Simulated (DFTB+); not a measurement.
# C7H16 (2-methylhexane): a chain of runs, part 2 of 3

DFTB+ 25.1. The steps go on from the part before.

**3. Energy and gradient at GFN1-xTB (COSMO acetone, angular grid 110, radii scaling 1.1) (run 3)**

File dftb_in.hsd:

```
# GFN1-XTB energy and gradient
Geometry = GenFormat {
  23 C
  C H
     1  1     -2.360600     -1.706700      1.385400
     2  1     -1.617300     -0.587700      0.676900
     3  1     -0.571200     -1.105000     -0.298200
     4  1      0.128500     -0.021200     -1.107500
     5  1      0.887900      1.033000     -0.303600
     6  1      1.958200      0.417200      0.585600
     7  1      1.498400      2.063900     -1.241700
     8  2     -3.104800     -1.318200      2.084500
     9  2     -1.670800     -2.338600      1.952300
    10  2     -2.880000     -2.349800      0.669200
    11  2     -1.143100      0.059700      1.422100
    12  2     -2.330700      0.046200      0.136600
    13  2      0.167700     -1.701400      0.249300
    14  2     -1.053400     -1.801300     -0.994300
    15  2      0.832600     -0.495200     -1.803500
    16  2     -0.615000      0.489500     -1.732100
    17  2      0.170100      1.555000      0.341300
    18  2      1.535300     -0.263600      1.327700
    19  2      2.510900      1.190700      1.125000
    20  2      2.679100     -0.149300     -0.013300
    21  2      2.233700      1.595900     -1.904500
    22  2      0.735800      2.531400     -1.870300
    23  2      2.008800      2.855400     -0.686900
}
Hamiltonian = xTB {
  Method = "GFN1-xTB"
  Solvation = Cosmo {
    Solvent = fromName {
      "acetone"
    }
    RadiiScaling = {
      C = 1.1
      H = 1.1
    }
    AngularGrid = 110
    FreeEnergyShift [kcal/mol] = 0.0
    Solver = DomainDecomposition {
      MaxMoment = 10
      Accuracy = 1e-08
    }
  }
}
Analysis = {
  PrintForces = Yes
}
Options = {
  WriteResultsTag = Yes
}
InputVersion = 25.1
```

Run with:

```
$ dftb+ > dftb.out
```

Standard output:

```text
|  DFTB+ development version (commit: a23bfb2)

Reading input file 'dftb_in.hsd'
Parser version: 14

--------------------------------------------------------------------------------

Processed input in HSD format written to 'dftb_pin.hsd'

Starting initialization...
--------------------------------------------------------------------------------
OpenMP threads:              1
Chosen random seed:          1910446
Current stacksize:           unlimited
Mode:                        Static calculation
Self consistent charges:     Yes
SCC-tolerance:                 0.100000E-04
Max. scc iterations:                    100
Shell resolved Hubbard:      Yes
Spin polarisation:           No
Nr. of up electrons:            22.000000
Nr. of down electrons:          22.000000
Periodic boundaries:         No
Electronic solver:           Relatively robust
Mixer:                       Broyden mixer
Mixing parameter:                  0.200000
Nr. of chrg. vec. in memory:            100
Max. SCC-cycles:                        100
tblite library version:      0.3.0
-> parametrization:          GFN1-xTB
-> repulsion:                Yes
-> dispersion:               Yes
-> halogen bonding:          Yes
-> electrostatics:           Yes
   -> isotropic:             Yes
   -> anisotropic:           No
   -> third-order:           Yes
Electronic temperature:              0.950045E-03 H      0.258520E-01 eV
Initial charges:             Set automatically (system chrg:   0.000E+00)
Included shells:             C:  s, p
                             H:  s, s2
Solvation:                   conductor like screening model
Dielectric constant:           2.070000E+01
Free energy shift:             0.000000E+00 H      0.000000E+00 eV
Grid points:                   2.530000E+03 total           110 per atom
Solver:                      domain decomposition
SASA model:                  No
Solvated fields rescaled:    Yes
Extra options:
                             Mulliken analysis
                             Force calculation
Force type                   original

--------------------------------------------------------------------------------

***  Geometry step: 0

 iSCC Total electronic   Diff electronic      SCC error
    1   -0.23785178E+02    0.00000000E+00    0.10989211E+01
    2   -0.23785314E+02   -0.23785178E+02    0.87256512E+00
    3   -0.23785310E+02   -0.13608422E-03    0.28343387E-01
    4   -0.23785362E+02    0.37749284E-05    0.99328421E-02
    5   -0.23785372E+02   -0.52288530E-04    0.89644032E-03
    6   -0.23785372E+02   -0.98281864E-05    0.27611579E-03
    7   -0.23785372E+02   -0.14300835E-06    0.12027806E-03
    8   -0.23785372E+02    0.68386186E-10    0.13930659E-04
    9   -0.23785372E+02   -0.17971900E-08    0.15904974E-05

Total Energy:                      -23.4604640808 H         -638.3917 eV
Extrapolated to 0K:                -23.4604640808 H         -638.3917 eV
Total Mermin free energy:          -23.4604640808 H         -638.3917 eV
Force related energy:              -23.4604640808 H         -638.3917 eV

Cavity information written to dftbp.cosmo

--------------------------------------------------------------------------------
--------------------------------------------------------------------------------
Pre-SCC initialisation                 +       0.02 (  1.2%)       0.01 (  1.0%)
SCC                                    +       1.11 ( 91.1%)       1.34 ( 92.5%)
Post-SCC processing                    +       0.08 (  6.3%)       0.08 (  5.3%)
Post-geometry optimisation             +       0.01 (  1.2%)       0.01 (  1.0%)
--------------------------------------------------------------------------------
Missing                                +       0.00 (  0.2%)       0.00 (  0.1%)
Total                                  =       1.22 (100.0%)       1.44 (100.0%)
--------------------------------------------------------------------------------
```

detailed.out:

```text
Fermi distribution function

Calculation with static geometry

********************************************************************************
 iSCC Total electronic   Diff electronic      SCC error
    9   -0.23785372E+02   -0.17971900E-08    0.15904974E-05
********************************************************************************

 Total charge:     0.00000000

 Atomic gross charges (e)
 Atom           Charge
    1      -0.08695185
    2      -0.04440565
    3      -0.05091392
    4      -0.05764690
    5      -0.00460719
    6      -0.09701613
    7      -0.09386109
    8       0.03151448
    9       0.02799798
   10       0.02812178
   11       0.02292315
   12       0.02272557
   13       0.02322066
   14       0.02631453
   15       0.02594779
   16       0.02610580
   17       0.01935908
   18       0.03148520
   19       0.03146852
   20       0.02779483
   21       0.02787847
   22       0.03124218
   23       0.03130269

Nr. of electrons (up):     44.00000000
Atom populations (up)
 Atom       Population
    1       4.08695185
    2       4.04440565
    3       4.05091392
    4       4.05764690
    5       4.00460719
    6       4.09701613
    7       4.09386109
    8       0.96848552
    9       0.97200202
   10       0.97187822
   11       0.97707685
   12       0.97727443
   13       0.97677934
   14       0.97368547
   15       0.97405221
   16       0.97389420
   17       0.98064092
   18       0.96851480
   19       0.96853148
   20       0.97220517
   21       0.97212153
   22       0.96875782
   23       0.96869731

l-shell populations (up)
 Atom Sh.   l       Population
    1   1   0       1.00746286
    1   2   1       3.07948898
    2   1   0       1.02606510
    2   2   1       3.01834055
    3   1   0       1.03020233
    3   2   1       3.02071159
    4   1   0       1.03488979
    4   2   1       3.02275711
    5   1   0       1.04887733
    5   2   1       2.95572986
    6   1   0       1.01191176
    6   2   1       3.08510437
    7   1   0       1.01264154
    7   2   1       3.08121955
    8   1   0       0.95458251
    8   2   0       0.01390300
    9   1   0       0.95842688
    9   2   0       0.01357514
   10   1   0       0.95819188
   10   2   0       0.01368634
   11   1   0       0.95933490
   11   2   0       0.01774194
   12   1   0       0.96162584
   12   2   0       0.01564859
   13   1   0       0.95964079
   13   2   0       0.01713855
   14   1   0       0.95690212
   14   2   0       0.01678335
   15   1   0       0.95826613
   15   2   0       0.01578608
   16   1   0       0.95782844
   16   2   0       0.01606576
   17   1   0       0.96128455
   17   2   0       0.01935637
   18   1   0       0.95368627
   18   2   0       0.01482853
   19   1   0       0.95458529
   19   2   0       0.01394619
   20   1   0       0.95944669
   20   2   0       0.01275848
   21   1   0       0.95892422
   21   2   0       0.01319731
   22   1   0       0.95499242
   22   2   0       0.01376540
   23   1   0       0.95488281
   23   2   0       0.01381450

Orbital populations (up)
 Atom Sh.   l   m       Population  Label
    1   1   0   0       1.00746286  s
    1   2   1  -1       1.01719293  p_y
    1   2   1   0       1.03176850  p_z
    1   2   1   1       1.03052755  p_x
    2   1   0   0       1.02606510  s
    2   2   1  -1       1.00701354  p_y
    2   2   1   0       1.00715364  p_z
    2   2   1   1       1.00417337  p_x
    3   1   0   0       1.03020233  s
    3   2   1  -1       1.01050539  p_y
    3   2   1   0       1.00495198  p_z
    3   2   1   1       1.00525423  p_x
    4   1   0   0       1.03488979  s
    4   2   1  -1       0.99135197  p_y
    4   2   1   0       1.01723619  p_z
    4   2   1   1       1.01416894  p_x
    5   1   0   0       1.04887733  s
    5   2   1  -1       0.98194951  p_y
    5   2   1   0       0.98519223  p_z
    5   2   1   1       0.98858812  p_x
    6   1   0   0       1.01191176  s
    6   2   1  -1       1.03549619  p_y
    6   2   1   0       1.02687060  p_z
    6   2   1   1       1.02273758  p_x
    7   1   0   0       1.01264154  s
    7   2   1  -1       1.02038089  p_y
    7   2   1   0       1.02562622  p_z
    7   2   1   1       1.03521244  p_x
    8   1   0   0       0.95458251  s
    8   2   0   0       0.01390300  s2
    9   1   0   0       0.95842688  s
    9   2   0   0       0.01357514  s2
   10   1   0   0       0.95819188  s
   10   2   0   0       0.01368634  s2
   11   1   0   0       0.95933490  s
   11   2   0   0       0.01774194  s2
   12   1   0   0       0.96162584  s
   12   2   0   0       0.01564859  s2
   13   1   0   0       0.95964079  s
   13   2   0   0       0.01713855  s2
   14   1   0   0       0.95690212  s
   14   2   0   0       0.01678335  s2
   15   1   0   0       0.95826613  s
   15   2   0   0       0.01578608  s2
   16   1   0   0       0.95782844  s
   16   2   0   0       0.01606576  s2
   17   1   0   0       0.96128455  s
   17   2   0   0       0.01935637  s2
   18   1   0   0       0.95368627  s
   18   2   0   0       0.01482853  s2
   19   1   0   0       0.95458529  s
   19   2   0   0       0.01394619  s2
   20   1   0   0       0.95944669  s
   20   2   0   0       0.01275848  s2
   21   1   0   0       0.95892422  s
   21   2   0   0       0.01319731  s2
   22   1   0   0       0.95499242  s
   22   2   0   0       0.01376540  s2
   23   1   0   0       0.95488281  s
   23   2   0   0       0.01381450  s2

Fermi level:                        -0.2957719245 H           -8.0484 eV
Band energy:                       -24.0241138127 H         -653.7294 eV
TS:                                  0.0000000000 H            0.0000 eV
Band free energy (E-TS):           -24.0241138127 H         -653.7294 eV
Extrapolated E(0K):                -24.0241138127 H         -653.7294 eV
Input / Output electrons (q):     44.0000000000     44.0000000000

Energy H0:                         -23.7853471708 H         -647.2322 eV
Energy SCC:                          0.0003624585 H            0.0099 eV
Solvation energy:                   -0.0003873935 H           -0.0105 eV
Total Electronic energy:           -23.7853721059 H         -647.2329 eV
Repulsive energy:                    0.3340114942 H            9.0889 eV
Halogen correction energy:           0.0000000000 H            0.0000 eV
Total energy:                      -23.4604640808 H         -638.3917 eV
Extrapolated to 0:                 -23.4604640808 H         -638.3917 eV
Total Mermin free energy:          -23.4604640808 H         -638.3917 eV
Force related energy:              -23.4604640808 H         -638.3917 eV

Non-constrained calculation

SCC converged

Total Forces
    1     -0.002573492227     -0.008739755791      0.002530678071
    2     -0.003334861622      0.011980896607      0.001654161165
    3      0.002978240512     -0.011945955187      0.001167954241
    4      0.000249773262      0.001392163213     -0.011133998052
    5     -0.005980051386      0.002922249645      0.007345641544
    6      0.009241354357     -0.004635383293      0.002937205536
    7      0.005631263010      0.004350604794     -0.007615484102
    8      0.001500703850      0.001957240371     -0.001535878603
    9      0.000309719726      0.001483830003     -0.000803217505
   10      0.000734221282      0.001481922616     -0.000249773455
   11      0.000823551387     -0.001059812303      0.001399656610
   12     -0.001259580288     -0.001227342078     -0.000540956589
   13      0.000863553554      0.000847366653      0.000704343630
   14     -0.000464181161      0.001287188672     -0.001471332761
   15     -0.000495293491     -0.001847265723      0.001151379982
   16     -0.000582064723      0.000470747947      0.001151041707
   17     -0.001087024172      0.001370063832      0.001549113161
   18     -0.001189881471      0.001594233662     -0.001314863406
   19     -0.001578244369      0.000208903562     -0.001107033199
   20     -0.001199476237      0.000892967768      0.000437869270
   21     -0.001059658371      0.000161933744      0.001081314986
   22     -0.000160263630     -0.001291751053      0.001821599815
   23     -0.001368307792     -0.001655047662      0.000840577952

Maximal derivative component:        0.119809E-01 au

Dipole moment:   -0.01976721    0.00914279   -0.01357042 au
Dipole moment:   -0.05024324    0.02323866   -0.03449257 Debye
```

It took 1.6 s on 1 thread of Intel Xeon at 2.50GHz (Skylake/Cascade Lake), shared host.

Run 4 isn't shown in full; the table further down has it.

[end of part 2 of 3]
